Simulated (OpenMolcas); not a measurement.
# A workflow on C6H4F2 (1,2-difluorobenzene)

Aim: the energy (HF/ANO-RCC-MB), then a single-point energy (CASSCF(10,8)/ANO-RCC-VDZ) of C6H4F2 (1,2-difluorobenzene). 

Program for the calculation: OpenMolcas 26.06.

### Step 1. The molecule

C6H4F2: 12 atoms, total charge 0, spin state singlet. As SMILES, `Fc1ccccc1F`. The coordinates come from a GFN2-xTB relaxation.

Bond lengths: F1–C2 1.344 Å, C2–C3 1.383 Å, C3–C4 1.384 Å, C4–C5 1.384 Å, C5–C6 1.384 Å, C2–C7 1.389 Å, C6–C7 1.383 Å, C7–F8 1.344 Å, C3–H9 1.078 Å, C4–H10 1.079 Å, C5–H11 1.079 Å, C6–H12 1.078 Å. Some angles: F1–C2–C3 119.6°, F1–C2–C7 120.2°, C3–C2–C7 120.2°, C2–C3–C4 119.5°, C3–C4–C5 120.3°, C4–C5–C6 120.3°, C5–C6–C7 119.5°, C2–C7–C6 120.3°, C2–C7–F8 120.2°, C6–C7–F8 119.5°.

### Step 2. A single-point energy at HF/ANO-RCC-MB (DKH2) (run 1)

step1.inp reads:

```
&GATEWAY
  Coord
  12
  angstrom
  F        0.549610      -1.266810       2.308710
  C        0.281940      -0.626970       1.157580
  C        0.959160       0.539510       0.851460
  C        0.681870       1.196890      -0.334910
  C       -0.265610       0.691690      -1.208840
  C       -0.944990      -0.475380      -0.904180
  C       -0.669150      -1.133460       0.280690
  F       -1.327670      -2.266740       0.578160
  H        1.692040       0.915580       1.547050
  H        1.209770       2.106680      -0.573950
  H       -0.479800       1.205900      -2.132410
  H       -1.687170      -0.886880      -1.569360
  Basis = ANO-RCC-MB
  Group = NoSym

&SEWARD

&SCF
  PrOrbitals = 1 1
```

Launch:

```console
export MOLCAS_MEM=1860
pymolcas step1.inp > step1.log
```

Output:

```text
--- Start Module: gateway ---
[...]
--- Stop Module: gateway /rc=_RC_ALL_IS_WELL_ ---
--- Start Module: seward ---
[...]
      Basis functions           44
--- Stop Module: seward /rc=_RC_ALL_IS_WELL_ ---
[...]
--- Start Module: scf ---
[...]
       Convergence after  10 Iterations
[...]
::    Total SCF energy                               -428.3229013971
[...]
      Total spin, S                                     0.0000000000
[...]
      Total electronic charge=   58.000000
      Total            charge=   -0.000000
[...]
      Dipole Moment (debye):
      Origin of the operator (angstrom)=   -0.1186   -0.5390    0.4402
                   X=  5.9643E-01               Y=  2.7118E+00               Z= -2.2140E+00           Total=  3.5513E+00
      Quadrupole Moment (debye*angstrom):
[...]
--- Stop Module: scf /rc=_RC_ALL_IS_WELL_ ---
[...]
```

Run time: 6.6 s. Hardware: 1 thread of Arm Neoverse V2, shared host; peak memory 0.41 GiB.

### Step 3. A single-point energy at CASSCF(10,8)/ANO-RCC-VDZ (DKH2, RICD fitting) (run 2)

step2.input reads:

```
* C6H4F2 CASSCF
&gateway
coord
12
angstrom
F        0.549610      -1.266810       2.308710
C        0.281940      -0.626970       1.157580
C        0.959160       0.539510       0.851460
C        0.681870       1.196890      -0.334910
C       -0.265610       0.691690      -1.208840
C       -0.944990      -0.475380      -0.904180
C       -0.669150      -1.133460       0.280690
F       -1.327670      -2.266740       0.578160
H        1.692040       0.915580       1.547050
H        1.209770       2.106680      -0.573950
H       -0.479800       1.205900      -2.132410
H       -1.687170      -0.886880      -1.569360
basis = ANO-RCC-MB
group = NoSym
&seward
&rasscf
fileorb = $CurrDir/step1.ScfOrb
alter = 3
1 19 25
1 21 27
1 32 33
spin = 1
nactel = 10 0 0
inactive = 24
ras2 = 8
orblisting = Nothing
>>> COPY $Project.RunFile RUNFIL1
>>> COPY $Project.RasOrb INPORB
&gateway
coord
12
angstrom
F        0.549610      -1.266810       2.308710
C        0.281940      -0.626970       1.157580
C        0.959160       0.539510       0.851460
C        0.681870       1.196890      -0.334910
C       -0.265610       0.691690      -1.208840
C       -0.944990      -0.475380      -0.904180
C       -0.669150      -1.133460       0.280690
F       -1.327670      -2.266740       0.578160
H        1.692040       0.915580       1.547050
H        1.209770       2.106680      -0.573950
H       -0.479800       1.205900      -2.132410
H       -1.687170      -0.886880      -1.569360
basis = ANO-RCC-VDZ
group = NoSym
ricd
&seward
>>> COPY $Project.RunFile RUNFIL2
&expbas
&rasscf
fileorb = $Project.ExpOrb
spin = 1
nactel = 10 0 0
inactive = 24
ras2 = 8
orblisting = Nothing
```

Launch:

```console
export MOLCAS_MEM=1860
pymolcas step2.input > step2.log
```

Output:

```text
--- Start Module: gateway ---

                                              &GATEWAY

                       available to each process: 1.9 GB of memory, 1 thread

++    Symmetry information:
      ---------------------

                    Character Table for C1

                             E
                    a        1  x, y, xy, Rz, z, xz, Ry, yz, Rx, I
--

++    Basis set information:
      ----------------------

      Basis set label: F.ANO-RCC...2S1P.

      Electronic valence basis set:
      ------------------
      Associated Effective Charge   9.000000 au
      Associated Actual Charge      9.000000 au
      Nuclear Model: Point charge

      Shell  nPrim  nBasis  Cartesian Spherical Contaminant
         s      14       2        X
         p       9       1        X

      Basis set label: C.ANO-RCC...2S1P.

      Electronic valence basis set:
      ------------------
      Associated Effective Charge   6.000000 au
      Associated Actual Charge      6.000000 au
      Nuclear Model: Point charge

      Shell  nPrim  nBasis  Cartesian Spherical Contaminant
         s      14       2        X
         p       9       1        X

      Basis set label: F.ANO-RCC...2S1P.

      Electronic valence basis set:
      ------------------
      Associated Effective Charge   9.000000 au
      Associated Actual Charge      9.000000 au
      Nuclear Model: Point charge

      Shell  nPrim  nBasis  Cartesian Spherical Contaminant
         s      14       2        X
         p       9       1        X

      Basis set label: H.ANO-RCC...1S.

      Electronic valence basis set:
      ------------------
      Associated Effective Charge   1.000000 au
      Associated Actual Charge      1.000000 au
      Nuclear Model: Point charge

      Shell  nPrim  nBasis  Cartesian Spherical Contaminant
         s       8       1        X
--

++    Molecular structure info:
      -------------------------

[... 220 lines left out ...]
                                         RASSCF iterations: Energy and convergence statistics
[... 17 lines left out ...]
      Note: transformation to natural orbitals
[... 3 lines left out ...]
      energy=    -428.410752
[... 9 lines left out ...]
      Natural orbitals and occupation numbers for root  1
[... 6 lines left out ...]
++    Final optimization conditions:
[... 13 lines left out ...]
      Final state energy(ies):
[... 3 lines left out ...]
      Von Neumann Entropy (Root   1) =  0.80387
[... 88 lines left out ...]
      Natural orbitals for root   1 are written to the RASORB.1 file
[... 247 lines left out ...]
      Nuclear repulsion energy =  348.06386605
[... 78 lines left out ...]
      No convergence after200 iterations
[... 10 lines left out ...]
      printout of CI-coefficients larger than  0.05 for root  1
[... 1 line left out ...]
      conf/sym  11111111     Coeff  Weight
[... 12 lines left out ...]
      *                                                    Final results                                                     *
[... 6 lines left out ...]
      RASSCF energy for state  1                   -428.72182861
[... 12 lines left out ...]
::    RASSCF root number  1 Total energy:   -428.72182861
[... 29 lines left out ...]
      Dipole Moment (debye):
[... 11 lines left out ...]
      LoProp population analysis for root number:  1
      -----------------------------------------------

++    LoProp analysis:
      ----------------

++    Static properties:
      ------------------

      LoProp Charges per center

                   F1       C2       C3       C4       C5       C6       C7       F8       H9       H10
      Nuclear      9.0000   6.0000   6.0000   6.0000   6.0000   6.0000   6.0000   9.0000   1.0000   1.0000
      Electronic  -9.2983  -5.7359  -6.1151  -6.0924  -6.0925  -6.1150  -5.7363  -9.2981  -0.8725  -0.8858

      Total       -0.2983   0.2641  -0.1151  -0.0924  -0.0925  -0.1150   0.2637  -0.2981   0.1275   0.1142

                   H11      H12
      Nuclear      1.0000   1.0000
      Electronic  -0.8858  -0.8725

      Total        0.1142   0.1275
--

      Natural Bond Order analysis for root number:  1

++    Natural Bond Order analysis
      ---------------------------
      Based on LoProp computed density
      -------------------------------------------------------------------------------------
      Atom A       Atom B       Bond Order
      -------------------------------------------------------------------------------------
      NBO located      1.000 non-bonded electrons on atom F1
      NBO located      0.984 non-bonded electrons on atom F1
      NBO located      0.998 non-bonded electrons on atom C2
      NBO located      0.999 non-bonded electrons on atom C3
      NBO located      1.000 non-bonded electrons on atom C4
      NBO located      1.000 non-bonded electrons on atom C5
      NBO located      0.999 non-bonded electrons on atom C6
      NBO located      0.998 non-bonded electrons on atom C7
      NBO located      1.000 non-bonded electrons on atom F8
      NBO located      0.989 non-bonded electrons on atom F8
      The remaining   22.503 electrons are to be considered as diffuse
--

--

      Average orbitals are written to the RASORB file
      Natural orbitals for root   1 are written to the RASORB.1 file
      Spin density orbitals for root   1 are written to the SPDORB.1 file

--- Stop Module: rasscf /rc=_RC_NOT_CONVERGED_ ---
--- Module rasscf spent 28 seconds ---

.#######################.
.# Convergence problem #.
.#######################.

    Timing: Wall=36.60 User=34.54 System=1.82
```

Wall time 37 s (1 thread of Arm Neoverse V2, shared host); peak memory 0.41 GiB.

The run stopped without converging.

### Step 4. Outcome

```
                           quantity                      value
 run 1, HF/ANO-RCC-MB: total energy              -428.32290 Eh
run 1, HF/ANO-RCC-MB: dipole moment                     3.55 D
  run 1, HF/ANO-RCC-MB: HOMO energy                  -11.36 eV
  run 1, HF/ANO-RCC-MB: LUMO energy                    2.58 eV
run 1, HF/ANO-RCC-MB: HOMO–LUMO gap                   13.94 eV
    run 2, CASSCF(10,8)/ANO-RCC-VDZ  no result (not converged)
```

Mulliken charges (run 1, HF/ANO-RCC-MB) run from -0.30 on F1 to +0.24 on C2; they depend strongly on the basis. 1 of the 2 runs did not end normally.
